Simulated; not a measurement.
# Mo2Ru: the cost of one run

Computed with an electronic-structure code (DFT PBE, scalar-relativistic, plane waves, PAW, unless a step's input says otherwise).

### Step 1. The system as given

Symmetry: I4/mmm, No. 139, tetragonal system. The conventional cell has a = 3.204 Å, b = 3.204 Å, c = 9.613 Å, α = 90.00°, β = 90.00°, γ = 90.00°. Mo (site symmetry 4mm) has 4 Mo at 2.78 Å and 4 Ru at 2.78 Å as nearest neighbours. Ru (site symmetry 4/mmm) is surrounded by 8 Mo at 2.78 Å.

Structure file:

```
CELL_PARAMETERS angstrom
-1.60216 1.60216 4.80647
1.60216 -1.60216 4.80647
1.60216 1.60216 -4.80647
ATOMIC_POSITIONS crystal
Mo 0.66667 0.66667 0.00000
Mo 0.33333 0.33333 0.00000
Ru 0.00000 0.00000 0.00000
```

The start is an ordering of an alloy on its end members' structure types: elements ordered on the sites of the Fe type, Ru/Mo on Fe (I4/mmm, No. 139).

### Step 2. Probe: one point on a coarse mesh

Contents of input.yaml:

```yaml
crystal:
  lattice:
    - [-1.60215519, 1.60215519, 4.80646558]
    - [1.60215519, -1.60215519, 4.80646558]
    - [1.60215519, 1.60215519, -4.80646558]
  atoms:
    - { symbol: Mo, position: [0.66666667, 0.66666667, 0.0] }
    - { symbol: Mo, position: [0.33333333, 0.33333333, 0.0] }
    - { symbol: Ru, position: [0.0, 0.0, 0.0] }
basis:
  ecutwfc: 420
kpoints:
  mp_grid: { grid: [8, 8, 8] }
hamiltonian:
  xc: pbe
scf:
  occupations: { method: gaussian, width: 0.1 }
  lower_state_search: "off"
output:
  forces: true
  stress: true
  eigenvalues: true
```

Launch:

```sh
> dft run input.yaml --threads 1 --pin off --max-ram 2560MiB --backend cpu --events-out ev --progress --plain --runs-dir out
```

What time and memory should one allow on 1 thread of Arm Neoverse V1, shared host?

About 3.7 s, with a peak of 0.35 GiB.
